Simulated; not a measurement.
# KZrO3: one candidate of a structure search

Aim: relax a trial structure of KZrO3 and see where it ends.

Method: DFT PBE, scalar-relativistic, plane waves, PAW.

### Step 1. The system as given

Symmetry: P6/mmm, No. 191, hexagonal system. Conventional cell: a = 4.181 Å, b = 4.181 Å, c = 5.582 Å, α = 90.00°, β = 90.00°, γ = 120.00°. K (site symmetry 6/mmm) has 6 O at 2.09 Å in its first shell of neighbours. Around Zr (site symmetry 6/mmm) lie 2 K at 2.79 Å. O (site symmetry mmm) has 2 K at 2.09 Å and 4 O at 2.09 Å in its first shell of neighbours.

Coordinates:

```cif
data_structure
_symmetry_space_group_name_H-M 'P 1'
_symmetry_Int_Tables_number 1
_cell_length_a 4.1808
_cell_length_b 4.1808
_cell_length_c 5.5822
_cell_angle_alpha 90.000
_cell_angle_beta 90.000
_cell_angle_gamma 120.000
_cell_volume 84.50
loop_
_atom_site_label
_atom_site_type_symbol
_atom_site_fract_x
_atom_site_fract_y
_atom_site_fract_z
_atom_site_occupancy
K1 K 0.00000 0.00000 0.00000 1
Zr1 Zr 0.00000 0.00000 0.50000 1
O1 O 0.50000 0.00000 0.00000 1
O2 O 0.00000 0.50000 0.00000 1
O3 O 0.50000 0.50000 0.00000 1
```

A structure generator made this guess: random cell by space group and Wyckoff sites (P6/mmm, No. 191). The dimensions are guesses.

### Step 2. A first look at the guess

File input.yaml:

```yaml
crystal:
  lattice:
    - [4.18078506, 0.0, 0.0]
    - [-2.09039253, 3.62066607, 0.0]
    - [0.0, 0.0, 5.58218717]
  atoms:
    - { symbol: K, position: [0.0, 0.0, 0.0] }
    - { symbol: Zr, position: [0.0, 0.0, 0.5] }
    - { symbol: O, position: [0.5, 0.0, 0.0] }
    - { symbol: O, position: [0.0, 0.5, 0.0] }
    - { symbol: O, position: [0.5, 0.5, 0.0] }
basis:
  ecutwfc: 420
kpoints:
  mp_grid: { grid: [6, 6, 4] }
hamiltonian:
  xc: pbe
scf:
  occupations: { method: gaussian, width: 0.1 }
  lower_state_search: "off"
output:
  forces: true
  stress: true
  eigenvalues: true
```

Launch:

```bash
$ dft run input.yaml --threads 1 --pin off --max-ram 2560MiB --backend cpu --events-out ev --progress --plain --runs-dir out
```

The program printed (excerpt; [...] marks lines left out):

```text
[...]
SCF converged after 9 iterations
Free energy (F): -7406.696541 eV
[...]
E sigma→0 (E₀):  -7406.678344 eV
Entropy (-TS):   -0.036395 eV (-7.279 meV/atom)
Fermi energy:    6.813549 eV
[...]
--- Forces (eV/Å), atoms counted from 1 ---
  atom   1  K      0.00000000    -0.00000000     0.00000000
  atom   2  Zr     0.00000000     0.00000000     0.00000000
  atom   3  O      0.00000000     0.00000000     0.00000000
  atom   4  O     -0.00000000    -0.00000000     0.00000000
  atom   5  O      0.00000000     0.00000000     0.00000000
[...]
--- Stress (GPa, compression-positive) ---
       27.058018       0.000000       0.000000
        0.000000      27.058018       0.000000
        0.000000       0.000000      -3.275250
  P = ⅓ Tr σ = 16.9469 GPa (169.469 kbar)
--- Band table (eV; the first three rows and the last of 21) ---
  k-point 0: bands = ["-44.1111", "-22.2549", "-21.9293", "-21.9293", "-21.2087", "-11.8007", "-9.0183", "-9.0183", "-5.8008", "-5.8008", "-5.2479", "0.4548", "3.2449", "4.5610", "5.7953", "5.7953", "5.8033", "5.8033", "6.5631", "6.9882", "6.9882", "7.2519", "7.2519", "7.4425", "9.2679"]
[...]
```

Run time: 3.4 s. Hardware: 1 thread of Arm Neoverse V2, shared host; peak memory 0.35 GiB.

The probe gives pressure 16.9 GPa, largest force 0.00 eV/Å, gap on this mesh none (metal). A cheap, loose relaxation comes first.

### Step 3. A loose first relaxation

input.yaml, as its differences from that of step 2:

```diff
@@ -24 +24,6 @@
   eigenvalues: true
+relax:
+  adjacent_minimum: "off"
+  f_tol: 0.04
+  max_steps: 70
+  cell: { stress_tol: 0.4 }
```

Launch:

```bash
$ dft run input.yaml --threads 1 --pin off --max-ram 2560MiB --backend cpu --events-out ev --progress --plain --runs-dir out
```

The program printed:

```text
Warning: RAYON_NUM_THREADS=1 ignored (pool sized by the plan → 1); use --threads N
Engine: dft, aarch64-unknown-linux-gnu
Pseudopotentials: kind: paw
Pseudopotential: K, paw, valence charge 9, recommended cutoff 420 eV (normal), K.paw
Pseudopotential: Zr, paw, valence charge 12, recommended cutoff 420 eV (normal), Zr.paw
Pseudopotential: O, paw, valence charge 6, recommended cutoff 420 eV (normal), O.paw
Functional definition: PBE
  parameter kappa = 0.804
  parameter beta = 0.06672455060314922
  exchange = pbe_x(kappa = kappa, mu = beta*pi^2/3)
  correlation = pbe_c(beta = beta)
Crystal: 5 atoms, lattice volume = 84.499 Å³
Basis set: ecut = 420 eV, 1633 PW (Γ), exchange–correlation on 60×60×80 points (8 copies of the dense FFT grid, shifted against one another)
Bands: 25, of which v1, the nominal top of the filled ones, is band 20 counted from 1 (19 counted from 0)
Symmetry: 24 space group operations
Space group: P6/mmm (ITA 191), of the structure as read, at distance tolerance 4.4e-5 Å
k-points: 21 of 144
Non-local potential: K, projectors of the file, l = 0: 3, l = 1: 2, l = 2: 2
Non-local potential: Zr, projectors of the file, l = 0: 3, l = 1: 2, l = 2: 2, l = 3: 2
Non-local potential: O, projectors of the file, l = 0: 2, l = 1: 2, l = 2: 1
PAW form: soft (Blöchl's): semilocal exchange-correlation on the pseudo side does not see the compensation charge
PAW one-centre angular grid: K, 110 points (default); XC on 64 Gauss nodes
PAW one-centre angular grid: Zr, 590 points (default); XC on 64 Gauss nodes
PAW one-centre angular grid: O, 110 points (default); XC on 64 Gauss nodes
Initial density: superposition of atomic densities (neutral atoms: chi_scale 0, normalization atom), corrected by the library's trained network
Initial wavefunctions: pseudopotential atomic-orbital guess
Functional: x = pbe(κ = 0.804, μ = 0.2195149727645171), c = pbe(β = 0.06672455060314922)
SCF iter   1: F=—  HF=-7406.832581 eV  |F-HF|=—  |Δ(HF+E_count)|=         —  Δρ=3.83e-2  dr2=3.48e0  ethr=1.77e-3  ⟨swp⟩=5.1  Hψ=2299  notcnv=0
preconditioner: auto → Kerker (q_TF=auto, 2.398 Å⁻¹)  [metal: Δε(μ)=0.027 eV  Ē_g=8.017 eV  σ=0.100 eV  W_gap=0.15  n_scr=22 (ndim 8)  ℏωp=21.8 eV  f_vac=0.000  D(μ)=8.06/eV (n_scr^D=108)]
SCF iter   2: F=—  HF=-7406.732249 eV  |F-HF|=—  |Δ(HF+E_count)|=   1.00e-1  Δρ=1.75e-2  dr2=8.13e-1  ethr=1.77e-3  ⟨swp⟩=1.0  Hψ=693  notcnv=0
SCF iter   3: F=—  HF=-7406.698961 eV  |F-HF|=—  |Δ(HF+E_count)|=   3.33e-2  Δρ=4.67e-3  dr2=3.30e-2  ethr=1.77e-3  ⟨swp⟩=1.0  Hψ=521  notcnv=0
SCF iter   4: F=—  HF=-7406.696653 eV  |F-HF|=—  |Δ(HF+E_count)|=   2.31e-3  Δρ=1.51e-3  dr2=5.16e-3  ethr=8.46e-5  ⟨swp⟩=1.3  Hψ=600  notcnv=0
SCF iter   5: F=—  HF=-7406.696537 eV  |F-HF|=—  |Δ(HF+E_count)|=   1.16e-4  Δρ=4.33e-4  dr2=1.44e-4  ethr=1.32e-5  ⟨swp⟩=1.0  Hψ=553  notcnv=0
SCF iter   6: F=—  HF=-7406.696593 eV  |F-HF|=—  |Δ(HF+E_count)|=   5.64e-5  Δρ=1.27e-4  dr2=1.74e-5  ethr=3.70e-7  ⟨swp⟩=2.0  Hψ=771  notcnv=0
SCF iter   7: F=—  HF=-7406.696542 eV  |F-HF|=—  |Δ(HF+E_count)|=   5.16e-5  Δρ=5.23e-5  dr2=3.46e-6  ethr=4.47e-8  ⟨swp⟩=2.6  Hψ=771  notcnv=0
SCF iter   8: F=—  HF=-7406.696541 eV  |F-HF|=—  |Δ(HF+E_count)|=   1.84e-7  Δρ=1.21e-5  dr2=1.63e-7  ethr=8.87e-9  ⟨swp⟩=1.2  Hψ=525  notcnv=0
SCF iter   9: F=-7406.696541 eV  HF=-7406.696541 eV  |F-HF|=2.01e-9  |Δ(HF+E_count)|=   1.14e-8  Δρ=2.47e-6  dr2=8.32e-9  ethr=2.56e-10  ⟨swp⟩=4.6  Hψ=1713  notcnv=0
the search or the solves at the SCF's close seem to have found levels that the self-consistency loop had missed (the run counts 1). By its estimate they hold under 1e-12 electrons; where the run keeps them, the occupations were computed again with them
SCF 1 converged in 9 iterations: F = -7406.696541 eV  dr2 = 8.32e-9
relax step   1: F+E_penalty+E_count = -7406.69654144 eV  Δ(F+E_penalty+E_count) = +0.000e0 eV  max|allowed force component| = 1.515e-30 eV/Å  Δτ_max = 0.0000 Å  P = +16.947 GPa  Ω = 84.499 Å³  (9 SCF iters, dr2 threshold 1.00e-7 eV, accepted)
Crystal: 5 atoms, lattice volume = 90.747 Å³
Basis set: ecut = 420 eV, 1801 PW (Γ), exchange–correlation on 60×60×80 points (8 copies of the dense FFT grid, shifted against one another)
Initial density: handed on by an earlier stage of this run
Initial wavefunctions: those handed on with the density
SCF iter   1: F=—  HF=-7408.009628 eV  |F-HF|=—  |Δ(HF+E_count)|=         —  Δρ=3.80e-2  dr2=3.52e0  ethr=3.10e-3  ⟨swp⟩=7.4  Hψ=2298  notcnv=0
preconditioner: auto → Kerker (q_TF=auto, 2.370 Å⁻¹)  [metal: Δε(μ)=0.064 eV  Ē_g=7.784 eV  σ=0.100 eV  W_gap=0.32  n_scr=22 (ndim 8)  ℏωp=21.0 eV  f_vac=0.000  D(μ)=4.95/eV (n_scr^D=52)]
SCF iter   2: F=—  HF=-7407.828014 eV  |F-HF|=—  |Δ(HF+E_count)|=   1.82e-1  Δρ=1.13e-2  dr2=5.07e-1  ethr=3.10e-3  ⟨swp⟩=1.0  Hψ=693  notcnv=0
SCF iter   3: F=—  HF=-7407.789812 eV  |F-HF|=—  |Δ(HF+E_count)|=   3.82e-2  Δρ=3.85e-3  dr2=3.30e-2  ethr=1.30e-3  ⟨swp⟩=1.0  Hψ=520  notcnv=0
SCF iter   4: F=—  HF=-7407.785936 eV  |F-HF|=—  |Δ(HF+E_count)|=   3.88e-3  Δρ=1.33e-3  dr2=5.16e-3  ethr=8.46e-5  ⟨swp⟩=1.1  Hψ=554  notcnv=0
SCF iter   5: F=—  HF=-7407.785377 eV  |F-HF|=—  |Δ(HF+E_count)|=   5.60e-4  Δρ=7.08e-4  dr2=6.77e-4  ethr=1.32e-5  ⟨swp⟩=2.0  Hψ=748  notcnv=0
SCF iter   6: F=—  HF=-7407.785389 eV  |F-HF|=—  |Δ(HF+E_count)|=   1.25e-5  Δρ=2.44e-4  dr2=8.98e-5  ethr=1.74e-6  ⟨swp⟩=1.7  Hψ=573  notcnv=0
SCF iter   7: F=—  HF=-7407.785377 eV  |F-HF|=—  |Δ(HF+E_count)|=   1.23e-5  Δρ=6.57e-5  dr2=6.75e-6  ethr=2.30e-7  ⟨swp⟩=1.1  Hψ=523  notcnv=0
SCF iter   8: F=-7407.785377 eV  HF=-7407.785377 eV  |F-HF|=2.36e-8  |Δ(HF+E_count)|=   6.97e-7  Δρ=1.06e-5  dr2=1.22e-7  ethr=1.28e-9  ⟨swp⟩=4.4  Hψ=2142  notcnv=0
the search or the solves at the SCF's close seem to have found levels that the self-consistency loop had missed (the run counts 2). By its estimate they hold under 1e-12 electrons; where the run keeps them, the occupations were computed again with them
SCF 2 converged in 8 iterations: F = -7407.785377 eV  dr2 = 1.22e-7
relax step   2: F+E_penalty+E_count = -7407.78537745 eV  Δ(F+E_penalty+E_count) = -1.089e0 eV  max|allowed force component| = 2.209e-30 eV/Å  Δτ_max = 0.0000 Å  P = +7.024 GPa  Ω = 90.747 Å³  energy of the carried Pulay correction = -1.276e-2 eV  (8 SCF iters, dr2 threshold 5.00e-7 eV, accepted)
Crystal: 5 atoms, lattice volume = 92.575 Å³
Basis set: ecut = 420 eV, 1823 PW (Γ), exchange–correlation on 60×60×80 points (8 copies of the dense FFT grid, shifted against one another)
iter 1 solved again at ethr=1.38e-3 eV; its pass at ethr=3.10e-3 eV (dr2=5.40e-1 eV) is discarded
SCF iter   1: F=—  HF=-7408.276762 eV  |F-HF|=—  |Δ(HF+E_count)|=         —  Δρ=1.89e-2  dr2=5.38e-1  ethr=1.38e-3  ⟨swp⟩=1.0  Hψ=3181  notcnv=0
preconditioner: auto → Kerker (q_TF=auto, 2.362 Å⁻¹)  [metal: Δε(μ)=0.031 eV  Ē_g=7.567 eV  σ=0.100 eV  W_gap=0.17  n_scr=20 (ndim 8)  ℏωp=20.8 eV  f_vac=0.000  D(μ)=7.18/eV (n_scr^D=84)]
SCF iter   2: F=—  HF=-7408.232422 eV  |F-HF|=—  |Δ(HF+E_count)|=   4.43e-2  Δρ=7.72e-3  dr2=9.85e-2  ethr=1.38e-3  ⟨swp⟩=1.0  Hψ=525  notcnv=0
SCF iter   3: F=—  HF=-7408.219455 eV  |F-HF|=—  |Δ(HF+E_count)|=   1.30e-2  Δρ=2.20e-3  dr2=9.83e-3  ethr=2.53e-4  ⟨swp⟩=1.0  Hψ=526  notcnv=0
SCF iter   4: F=—  HF=-7408.218421 eV  |F-HF|=—  |Δ(HF+E_count)|=   1.03e-3  Δρ=1.19e-3  dr2=2.26e-3  ethr=2.52e-5  ⟨swp⟩=1.4  Hψ=534  notcnv=0
SCF iter   5: F=—  HF=-7408.218377 eV  |F-HF|=—  |Δ(HF+E_count)|=   4.40e-5  Δρ=3.68e-4  dr2=1.29e-4  ethr=5.79e-6  ⟨swp⟩=2.1  Hψ=737  notcnv=0
SCF iter   6: F=—  HF=-7408.218420 eV  |F-HF|=—  |Δ(HF+E_count)|=   4.29e-5  Δρ=9.19e-5  dr2=7.89e-6  ethr=3.31e-7  ⟨swp⟩=2.5  Hψ=880  notcnv=0
SCF iter   7: F=—  HF=-7408.218425 eV  |F-HF|=—  |Δ(HF+E_count)|=   5.03e-6  Δρ=3.11e-5  dr2=1.02e-6  ethr=2.02e-8  ⟨swp⟩=2.4  Hψ=812  notcnv=0
SCF iter   8: F=-7408.218425 eV  HF=-7408.218425 eV  |F-HF|=4.97e-8  |Δ(HF+E_count)|=   7.03e-7  Δρ=7.73e-6  dr2=4.93e-8  ethr=1.28e-9  ⟨swp⟩=5.0  Hψ=2027  notcnv=0
SCF 3 converged in 8 iterations: F = -7408.218425 eV  dr2 = 4.93e-8
relax step   3: F+E_penalty+E_count = -7408.21842547 eV  Δ(F+E_penalty+E_count) = -4.330e-1 eV  max|allowed force component| = 3.347e-29 eV/Å  Δτ_max = 0.0000 Å  P = +1.811 GPa  Ω = 92.575 Å³  energy of the carried Pulay correction = -1.425e-2 eV  (8 SCF iters, dr2 threshold 5.00e-7 eV, accepted)
[... 13 lines left out ...]
relax step   4: F+E_penalty+E_count = -7408.31415514 eV  Δ(F+E_penalty+E_count) = -9.573e-2 eV  max|allowed force component| = 1.189e-29 eV/Å  Δτ_max = 0.0000 Å  P = +0.595 GPa  Ω = 90.456 Å³  energy of the carried Pulay correction = -7.353e-3 eV  (8 SCF iters, dr2 threshold 5.00e-7 eV, accepted)
[... 11 lines left out ...]
relax step   5: F+E_penalty+E_count = -7408.31777580 eV  Δ(F+E_penalty+E_count) = -3.621e-3 eV  max|allowed force component| = 4.917e-30 eV/Å  Δτ_max = 0.0000 Å  P = +0.064 GPa  Ω = 90.396 Å³  energy of the carried Pulay correction = -6.789e-3 eV  (7 SCF iters, dr2 threshold 5.00e-7 eV, accepted)
[... 13 lines left out ...]
relax step   6: F+E_penalty+E_count = -7408.44040163 eV  Δ(F+E_penalty+E_count) = -1.226e-1 eV  max|allowed force component| = 2.945e-30 eV/Å  Δτ_max = 0.0000 Å  P = +1.758 GPa  Ω = 90.396 Å³  stress off target by 2.54e0 GPa  SCF on the basis re-selected at this cell (its energy is not comparable with the rows above)  (8 SCF iters)
[... 13 lines left out ...]
relax step   7: F+E_penalty+E_count = -7408.45265739 eV  Δ(F+E_penalty+E_count) = -1.226e-2 eV  max|allowed force component| = 1.273e-29 eV/Å  Δτ_max = 0.0000 Å  P = +0.324 GPa  Ω = 92.463 Å³  energy of the carried Pulay correction = -5.892e-3 eV  (7 SCF iters, dr2 threshold 5.00e-7 eV, accepted)
[... 10 lines left out ...]
relax step   8: F+E_penalty+E_count = -7408.45198500 eV  Δ(F+E_penalty+E_count) = +6.724e-4 eV  max|allowed force component| = 3.460e-29 eV/Å  Δτ_max = 0.0000 Å  P = -0.001 GPa  Ω = 92.922 Å³  energy of the carried Pulay correction = -7.353e-3 eV  (6 SCF iters, dr2 threshold 5.00e-7 eV, accepted)
iter 1 solved again at ethr=7.39e-7 eV; its pass at ethr=3.10e-3 eV (dr2=2.88e-4 eV) is discarded
SCF iter   1: F=—  HF=-7408.459461 eV  |F-HF|=—  |Δ(HF+E_count)|=         —  Δρ=2.54e-4  dr2=1.58e-5  ethr=7.39e-7  ⟨swp⟩=2.6  Hψ=3591  notcnv=0
preconditioner: auto → LDOS  [metal: Δε(μ)=0.016 eV  Ē_g=7.714 eV  σ=0.100 eV  W_gap=0.09  n_scr=20 (ndim 8)  ℏωp=20.7 eV  f_vac=0.045  D(μ)=9.07/eV (n_scr^D=120)  β→1.0]
SCF iter   2: F=—  HF=-7408.459585 eV  |F-HF|=—  |Δ(HF+E_count)|=   1.24e-4  Δρ=1.38e-4  dr2=2.19e-5  ethr=4.06e-8  ⟨swp⟩=2.0  Hψ=828  notcnv=0
SCF iter   3: F=—  HF=-7408.459584 eV  |F-HF|=—  |Δ(HF+E_count)|=   1.55e-6  Δρ=1.58e-5  dr2=2.30e-7  ethr=4.06e-8  ⟨swp⟩=1.3  Hψ=561  notcnv=0
SCF iter   4: F=—  HF=-7408.459584 eV  |F-HF|=—  |Δ(HF+E_count)|=   2.24e-7  Δρ=4.29e-6  dr2=2.25e-8  ethr=5.89e-10  ⟨swp⟩=2.3  Hψ=735  notcnv=0
SCF iter   5: F=—  HF=-7408.459584 eV  |F-HF|=—  |Δ(HF+E_count)|=   1.61e-9  Δρ=2.92e-6  dr2=1.19e-8  ethr=8.21e-12  ⟨swp⟩=4.0  Hψ=1865  notcnv=0
SCF iter   6: F=—  HF=-7408.459584 eV  |F-HF|=—  |Δ(HF+E_count)|=  2.24e-10  Δρ=1.65e-6  dr2=3.27e-9  ethr=3.06e-11  ⟨swp⟩=2.3  Hψ=862  notcnv=0
SCF iter   7: F=-7408.459584 eV  HF=-7408.459584 eV  |F-HF|=2.09e-11  |Δ(HF+E_count)|=  2.43e-10  Δρ=3.19e-7  dr2=8.71e-11  ethr=8.21e-12  ⟨swp⟩=3.5  Hψ=1482  notcnv=0
SCF 9 converged in 7 iterations: F = -7408.459584 eV  dr2 = 8.71e-11
relax step   9: F+E_penalty+E_count = -7408.45958375 eV  Δ(F+E_penalty+E_count) = -7.599e-3 eV  max|allowed force component| = 3.408e-29 eV/Å  Δτ_max = 0.0000 Å  P = +0.029 GPa  Ω = 92.922 Å³  stress off target by 5.58e-2 GPa  SCF on the basis re-selected at this cell (its energy is not comparable with the rows above)  (7 SCF iters)
basis re-selected at this cell: Δ(F+E_penalty+E_count) = -7.599e-3 eV, ΔP = +0.029 GPa vs the last step (what re-selecting the basis moved, of the pressure what is left beyond the Pulay correction that the steps carried, after the strain that the cell walked since its last selection, with what the two solves' SCF thresholds leave and, on support functions, any second-order correction that the steps lacked; it is no measure of the basis error at this ecutwfc). This SCF's stress stands 5.58e-2 GPa from its target on what of the cell is left free (relax.cell.stress_tol is 4.00e-1 GPa) and its largest allowed force component is 3.41e-29 eV/Å (relax.f_tol is 4.00e-2 eV/Å): within both
SCF converged after 7 iterations
Free energy (F): -7408.459584 eV
Harris-Foulkes:  -7408.459584 eV  (|F-HF|=2.09e-11)
Internal energy: -7408.414230 eV  (E = F + TS)
E sigma→0 (E₀):  -7408.436907 eV
Entropy (-TS):   -0.045354 eV (-9.071 meV/atom)
Fermi energy:    5.703050 eV
--- Per-component energies (eV) ---
  E_band       = -320.937325
  E_kinetic    = 1095.552763
  E_local      = -2793.383335  (includes V_loc(G=0)·N_el)
  E_nonlocal   = 242.351031
  E_hartree    = 987.361576
  E_xc         = -510.554976
  E_vxc        = -628.088135  (∫ρ·V_xc dr)
  E_paw        = -4206.490390  (= ΣΔE_a)
  E_vpaw       = -212.099690  (= ΣTr[D̂ρ^β])
  E_aug_tail   = 0.006797  (compensation charges beyond the density's cutoff)
  E_ewald      = -2223.257695
  E_smearing   = -0.045354  (= −TS)
  E_closure    = 0.000000  (closes the sum)
  Σ components = -7408.459584   (vs F -7408.459584, Δ=0.00e0)
--- Forces (eV/Å), atoms counted from 1 ---
  atom   1  K      0.00000000    -0.00000000     0.00000000
  atom   2  Zr     0.00000000    -0.00000000     0.00000000
  atom   3  O      0.00000000     0.00000000     0.00000000
  atom   4  O     -0.00000000    -0.00000000     0.00000000
  atom   5  O     -0.00000000     0.00000000     0.00000000
  max |Σ_I F_I| component: 8.20e-29 eV/Å
--- Stress (GPa, compression-positive) ---
        0.055798       0.000000       0.000000
        0.000000       0.055798       0.000000
        0.000000       0.000000      -0.025172
  P = ⅓ Tr σ = 0.0288 GPa (0.288 kbar)
--- Band table (eV; the first three rows and the last of 21) ---
  k-point 0: bands = ["-45.3735", "-23.6431", "-23.6199", "-23.3103", "-23.3103", "-11.8217", "-10.0615", "-10.0615", "-7.7396", "-7.1501", "-7.1501", "1.2827", "2.8175", "3.8146", "3.8146", "4.5624", "4.5883", "4.5883", "5.1822", "5.1822", "5.7595", "5.7652", "5.7652", "5.8720", "6.8667"]
  k-point 1: bands = ["-45.3728", "-24.4210", "-23.3094", "-23.3094", "-22.7114", "-11.8172", "-10.0597", "-10.0597", "-8.2469", "-7.1856", "-7.1856", "1.2922", "2.2750", "3.8003", "3.8003", "4.3318", "4.3318", "5.4178", "5.6856", "5.6856", "5.8734", "6.0852", "6.0852", "6.8700", "6.8700"]
  k-point 2: bands = ["-45.3722", "-24.7199", "-23.3085", "-23.3085", "-22.2758", "-11.8127", "-10.0578", "-10.0578", "-8.7231", "-7.2205", "-7.2205", "1.3012", "1.9272", "3.7919", "3.7919", "4.1459", "4.1459", "5.8739", "6.1493", "6.3255", "6.3255", "6.3371", "6.3371", "6.8827", "6.8827"]
  k-point 20: bands = ["-45.3719", "-24.7078", "-23.3137", "-23.3137", "-22.2646", "-11.5046", "-11.5046", "-10.0168", "-8.7004", "-6.2513", "-6.2513", "3.0183", "3.0183", "3.0667", "3.0667", "3.1412", "4.2883", "4.9152", "4.9152", "6.0526", "6.1171", "6.1171", "6.1408", "6.1408", "7.0083"]
--- Relaxed structure (7 steps of the walk, 7 accepted, 2 SCFs on fresh bases) ---
  F+E_penalty+E_count = -7408.45958375 eV   max|allowed force component| = 3.408e-29 eV/Å   (the final SCF, on the basis selected at the relaxed cell)
  cell:  # Å, volume = 92.9225 Å³
    - [4.70388046219766, 0.0, 0.0]
    - [-2.35194023109883, 4.073679976628461, 0.0]
    - [0.0, 0.0, 4.849283902616962]
  atoms:
    - { symbol: K, position: [3.313536900966975e-35, 8.436029344439669e-36, 0.0] }
    - { symbol: Zr, position: [-4.693362291664448e-35, 6.495327027270541e-35, 0.5] }
    - { symbol: O, position: [0.5, -5.9703261862947355e-36, 0.0] }
    - { symbol: O, position: [5.551115123125783e-17, 0.5000000000000001, 0.0] }
    - { symbol: O, position: [0.5, 0.5000000000000001, 0.0] }
```

Run time: 29 s. Hardware: 1 thread of Arm Neoverse V2, shared host; peak memory 0.38 GiB.

Relaxation path:

| step | E - E(step 1) (eV/cell) | largest force component (eV/Å) | pressure (GPa) | volume (Å³) |
| --- | --- | --- | --- | --- |
| 1 | 0.0000 | 0.0000 | 16.95 | 84.50 |
| 2 | -1.0888 | 0.0000 | 7.02 | 90.75 |
| 3 | -1.5219 | 0.0000 | 1.81 | 92.57 |
| 4 | -1.6176 | 0.0000 | 0.60 | 90.46 |
| 5 | -1.6212 | 0.0000 | 0.06 | 90.40 |
| 6 | -1.7439 | 0.0000 | 1.76 | 90.40 |
| 7 | -1.7561 | 0.0000 | 0.32 | 92.46 |
| 8 | -1.7554 | 0.0000 | 0.00 | 92.92 |
| 9 | -1.7630 | 0.0000 | 0.03 | 92.92 |

Step 1 is the start. Steps 6, 9 each repeat the geometry before them on a plane-wave basis chosen anew, so the energy can jump there without any move.

|  | before | after | change |
| --- | --- | --- | --- |
| a (Å) | 4.181 | 4.704 | +12.5 % |
| b (Å) | 4.181 | 4.704 | +12.5 % |
| c (Å) | 5.582 | 4.849 | -13.1 % |
| volume (Å³/atom) | 16.90 | 18.58 | +10.0 % |
| shortest distance (Å) | 2.090 | 2.352 | +12.5 % |
| space group (0.01 Å) | P6/mmm | P6/mmm | same |

The run keeps the 24 symmetry operations of the start, so it could not have lowered the symmetry.

### Step 4. Spin check on a coarse mesh

File input.yaml:

```yaml
crystal:
  lattice:
    - [4.7038804622, 0.0, 0.0]
    - [-2.3519402311, 4.0736799766, 0.0]
    - [0.0, 0.0, 4.8492839026]
  atoms:
    - { symbol: K, position: [0.0, 0.0, 0.0] }
    - { symbol: Zr, position: [0.0, 0.0, 0.5], spin: 1.0 }
    - { symbol: O, position: [0.5, 0.0, 0.0] }
    - { symbol: O, position: [0.0, 0.5, 0.0] }
    - { symbol: O, position: [0.5, 0.5, 0.0] }
basis:
  ecutwfc: 420
kpoints:
  mp_grid: { grid: [6, 6, 4] }
hamiltonian:
  xc: pbe
scf:
  occupations: { method: gaussian, width: 0.1 }
  lower_state_search: "off"
output:
  forces: true
  stress: true
  eigenvalues: true
  populations: true
magnetization:
  spin_polarized: true
```

Launch:

```bash
$ dft run input.yaml --threads 1 --pin off --max-ram 2560MiB --backend cpu --events-out ev --progress --plain --runs-dir out
```

The program printed (excerpt; [...] marks lines left out):

```text
[...]
SCF converged after 21 iterations
Magnetization: 1.5438 μB (20.2719 up, 18.7281 down)
Absolute magnetization: 2.6890 μB (∫|ρ↑−ρ↓|, with the PAW one-centre terms)
Spin contamination: 0.3480 ħ² per cell (⟨S²⟩ above its minimum at these occupations)
[...]
       -0.000000       0.459099       0.000000
        0.000000       0.000000       2.931566
  P = ⅓ Tr σ = 1.2833 GPa (12.833 kbar)
--- Band table (eV; the first three rows and the last of 42) ---
[... band rows left out ...]
[...]
--- Löwdin populations: 5 sites ---
  site symbol       q [e]    m [muB]
     0      K      8.0735     0.0436
     1     Zr     11.0136     2.0151
     2      O      6.5391    -0.1964
     3      O      6.5391    -0.1964
     4      O      6.5391    -0.1964
  spilling = 0.007576 (of n_electrons = 39.000000)
```

Run time: 14 s. Hardware: 1 thread of Arm Neoverse V2, shared host; peak memory 0.4 GiB.

Site by site:

```csv
atom,moment in the atom's sphere (μB),Löwdin electrons
K1,0.06,8.07
Zr2,1.02,11.01
O3,-0.19,6.54
O4,-0.19,6.54
O5,-0.19,6.54
```

The Löwdin counts miss 0.30 of the 39 electrons, which the atomic orbitals do not span, so they are no charges.

The same cell is solved with trial moments on Zr. The largest site moment that stays is 1.02 μB and the cell's total 1.54 μB. The workflow keeps spin only above 0.25 μB on a site, so spin is kept from here on.

(Part 1 of 3 ends here.)
